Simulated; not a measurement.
# doublet [SeF2]+: levels of theory compared

Aim: a comparison of 6 runs (UHF/STO-3G, U-r2SCAN0/STO-3G, UBLYP/STO-3G, UCAM-B3LYP/STO-3G, UCCSDT(Q)/STO-3G, UCCSDT/STO-3G) of doublet [SeF2]+. 

Program for the calculation: unnamed code.

41 further runs of the same task are left out: 11 that didn't finish, 30 set aside as unsound or not needed.

## (1) The molecule

[SeF2]+ has 3 atoms, charge +1, and is taken as a doublet. SMILES of the parent species: `F[Se]F`. The shape comes from GFN2-xTB, which is rough for such elements, and wasn't checked as a minimum. That shape belongs to the parent species and isn't relaxed for this state.

Bond lengths: Se1–F2 1.794 Å, Se1–F3 1.792 Å. Angles: F2–Se1–F3 94.7°.

## (2) The energy at UHF/STO-3G (run 1)

The input, job.yaml:

```yaml
crystal:
  periodic: [false, false, false]
  atoms:
    - {symbol: Se, position_ang: [0.004560, -0.007890, -0.809500]}
    - {symbol: F, position_ang: [1.316670, -0.018700, 0.413670]}
    - {symbol: F, position_ang: [-1.321230, 0.026590, 0.395840]}
basis:
  gaussian:
    orbitals: STO-3G
magnetization:
  spin_polarized: true
  initial_magnetization: 1
accuracy: high
hamiltonian:
  xc: hf
total_charge: 1
```

The run is started by

```sh
$ dft run job.yaml --threads 1 --pin off --max-ram 2610MiB --events-out events.jsonl --progress --plain --runs-dir runs
```

What it wrote:

```text
Warning: RAYON_NUM_THREADS=1 ignored (pool sized by the plan → 1); use --threads N
Functional definition: HF
  name "HF"
  exchange = exact_x
  correlation = 0
419 factors; integrals over basis functions are off by at most 4.7e-8 eV
mean field evaluation 1: about -69906.8207 eV, gradient 2.3e1 eV
mean field evaluation 2: about -69906.9271 eV, gradient 2.3e1 eV
mean field evaluation 4: about -69913.3844 eV, gradient 2.3e0 eV
mean field evaluation 8: about -69913.6590 eV, gradient 5.3e-1 eV
mean field evaluation 16: about -69913.7184 eV, gradient 1.9e-8 eV
mean field evaluation 32: about -69909.5946 eV, gradient 4.2e0 eV
mean field evaluation 64: about -69898.2825 eV, gradient 1.7e1 eV
mean field -69913.71835879 eV, -2569.2817604650 hartree, gradient 3.0e-8 eV, S^2 0.945939; 3 other end points of the search recorded, 0 dependent functions left out
reference -69913.71835879 eV, -2569.2817604650 hartree; 26, 25 occupied and 2, 3 virtual orbitals, 419 factors
Total energy: -69913.71835879 eV, -2569.2817604650 hartree
```

It took 0.72 s on 1 thread of Arm Neoverse V1, shared host.

## (3) The energy at U-r2SCAN0/STO-3G (run 2)

Edit job.yaml of step 2 so:

```diff
@@ -9,2 +9,3 @@
     orbitals: STO-3G
+accuracy: high
 magnetization:
@@ -12,5 +13,4 @@
   initial_magnetization: 1
-accuracy: high
 hamiltonian:
-  xc: hf
+  xc: {name: r2SCAN0}
 total_charge: 1
```

The run is started by

```sh
$ dft run job.yaml --threads 1 --pin off --max-ram 2610MiB --events-out events.jsonl --progress --plain --runs-dir runs
```

What it wrote:

```text
Warning: RAYON_NUM_THREADS=1 ignored (pool sized by the plan → 1); use --threads N
Functional definition: r2SCAN0
  name "r2SCAN0"
  parameter a = 0.25
  parameter k0 = 0.174
  parameter k1 = 0.065
  parameter a1 = 4.9479
  exchange = (1 - a)*r2scan_x(k0 = k0, k1 = k1, a1 = a1) + a*exact_x
  correlation = r2scan_c
419 factors; integrals over basis functions are off by at most 4.7e-8 eV
mean field evaluation 1: about -69964.6356 eV, gradient 2.6e1 eV
mean field evaluation 2: about -69953.0380 eV, gradient 4.3e1 eV
mean field evaluation 4: about -69971.3345 eV, gradient 1.6e0 eV
mean field evaluation 8: about -69971.3408 eV, gradient 6.6e-2 eV
mean field evaluation 16: about -69971.3409 eV, gradient 2.1e-5 eV
mean field -69971.34091500 eV, -2571.3993503480 hartree, gradient 2.9e-8 eV, S^2 0.750881; 0 other end points of the search recorded, 0 dependent functions left out
reference -69971.34091524 eV, -2571.3993503566 hartree; 26, 25 occupied and 2, 3 virtual orbitals, 419 factors
Total energy: -69971.34091524 eV, -2571.3993503566 hartree
```

It took 6.9 s on 1 thread of Arm Neoverse V1, shared host; peak memory 0.23 GiB.

Run 3 isn't shown in full; the table further down has it.

## (4) The energy at UCAM-B3LYP/STO-3G (run 4)

The input, molecule.yaml:

```yaml
crystal:
  periodic: [false, false, false]
  atoms:
    - symbol: Se
      position_ang: [0.004560, -0.007890, -0.809500]
    - symbol: F
      position_ang: [1.316670, -0.018700, 0.413670]
    - symbol: F
      position_ang: [-1.321230, 0.026590, 0.395840]
basis:
  gaussian: {orbitals: STO-3G}
total_charge: 1
magnetization: {spin_polarized: true, initial_magnetization: 1}
hamiltonian: {xc: {name: CAM-B3LYP}}
accuracy: high
```

The run is started by

```sh
$ dft run molecule.yaml --threads 1 --pin off --max-ram 2610MiB --events-out events.jsonl --progress --plain --runs-dir runs
```

What it wrote:

```text
Warning: RAYON_NUM_THREADS=1 ignored (pool sized by the plan → 1); use --threads N
Functional definition: CAM-B3LYP
  name "CAM-B3LYP"
  parameter alpha = 0.19
  parameter beta = 0.46
  parameter omega = 0.33/bohr
  parameter ac = 0.81
  exchange = (1 - alpha - beta)*b88_x + beta*b88_x_sr(omega) + alpha*exact_x + beta*exact_x_lr(omega)
  correlation = (1 - ac)*vwn5_c + ac*lyp_c
419 factors; integrals over basis functions are off by at most 4.7e-8 eV
133 factors; integrals over basis functions are off by at most 1.2e-9 eV
mean field evaluation 1: about -69961.9513 eV, gradient 2.6e1 eV
mean field evaluation 2: about -69956.7997 eV, gradient 3.7e1 eV
mean field evaluation 4: about -69968.6615 eV, gradient 5.5e-1 eV
mean field evaluation 8: about -69968.6584 eV, gradient 2.3e-2 eV
mean field evaluation 16: about -69968.6584 eV, gradient 8.1e-6 eV
mean field -69968.65838398 eV, -2571.3007691512 hartree, gradient 1.9e-8 eV, S^2 0.750412; 0 other end points of the search recorded, 0 dependent functions left out
reference -69968.65839310 eV, -2571.3007694865 hartree; 26, 25 occupied and 2, 3 virtual orbitals, 419 factors
Total energy: -69968.65839310 eV, -2571.3007694865 hartree
```

Run time: 2.9 s. Hardware: 1 thread of Arm Neoverse V1, shared host; peak memory 0.14 GiB.

Run 5 isn't shown in full; the table further down has it.

## (5) The energy at UCCSDT/STO-3G (run 6)

The input, run.yaml:

```yaml
crystal:
  periodic: [false, false, false]
  atoms:
    - {symbol: Se, position_ang: [0.004560, -0.007890, -0.809500]}
    - {symbol: F, position_ang: [1.316670, -0.018700, 0.413670]}
    - {symbol: F, position_ang: [-1.321230, 0.026590, 0.395840]}
basis:
  gaussian:
    orbitals: STO-3G
total_charge: 1
magnetization:
  spin_polarized: true
  initial_magnetization: 1
correlation:
  method: ccsdt
  frozen_orbitals: {F: 1, Se: 9}
accuracy: high
scf:
  omitted_lower_state_checks: [cluster_reference, increment]
```

The run is started by

```sh
$ dft run run.yaml --threads 1 --pin off --max-ram 2610MiB --events-out events.jsonl --progress --plain --runs-dir runs
```

What it wrote (excerpt; [...] marks lines left out):

```text
Warning: RAYON_NUM_THREADS=1 ignored (pool sized by the plan → 1); use --threads N
[... 2 set-up lines as earlier in the session ...]
[...]
419 factors; integrals over basis functions are off by at most 4.7e-8 eV
[...]
mean field -69913.71835879 eV, -2569.2817604650 hartree, gradient 3.0e-8 eV, S^2 0.945939; 1 other end points of the search recorded, 0 dependent functions left out
11 core orbitals not correlated: weight in the atoms' cores, before any rotation towards them, 1.000 or more for the frozen orbitals, at most 0.000 for the correlated occupied ones
reference -69913.71835879 eV, -2569.2817604650 hartree; 15, 14 occupied and 2, 3 virtual orbitals, 419 factors
second order -1.83905266 eV of doubles, -0.00000000 eV of singles
cycle   1  -2.31521629 eV  change   -4.8e-1 eV  update   1.2e-1
[...]
cycle  35  -3.47887955 eV  change  -2.1e-10 eV  update   3.2e-9
Total energy: -69917.19723833 eV, -2569.4096069303 hartree
Checks for a lower state left out: cluster_reference, increment
```

Run time: 1.8 s. Hardware: 1 thread of Arm Neoverse V1, shared host; peak memory 0.093 GiB.

## (6) Overview of the runs

| run | level | frozen core orbitals | energy (Eh) | ⟨S²⟩ | wall time |
| --- | --- | --- | --- | --- | --- |
| 1 | UHF/STO-3G | – | -2569.281760 | 0.946 | 0.72 s |
| 2 | U-r2SCAN0/STO-3G | – | -2571.399350 | 0.751 | 6.9 s |
| 3 | UBLYP/STO-3G | – | -2571.181272 | 0.750 | 1.9 s |
| 4 | UCAM-B3LYP/STO-3G | – | -2571.300769 | 0.750 | 2.9 s |
| 5 | UCCSDT(Q)/STO-3G | 11 | -2569.410435 | 0.946 | 2.8 s |
| 6 | UCCSDT/STO-3G | 11 | -2569.409607 | 0.946 | 1.8 s |

## (7) Outcome

```
                                           quantity           value
                                run 6: total energy  -2569.40961 Eh
run 6: correlation energy (11 core orbitals frozen)      -127.8 mEh
           run 6: ⟨S²⟩ of the reference determinant           0.946
                               run 6: T1 diagnostic           0.048
```

**Reading.** Below the UHF energy at the same shape and in the same basis (STO-3G): UCCSDT(Q) -128.7 mEh; UCCSDT -127.8 mEh. Totals of different functionals can't be ranked against each other. In runs 1, 2, 3, 4, 5, 6 the basis is minimal, so the values are rough. Spin contamination of the reference: run 1 ⟨S²⟩ = 0.95, run 5 ⟨S²⟩ = 0.95, run 6 ⟨S²⟩ = 0.95. All runs together took 17 s, the longest 6.9 s.
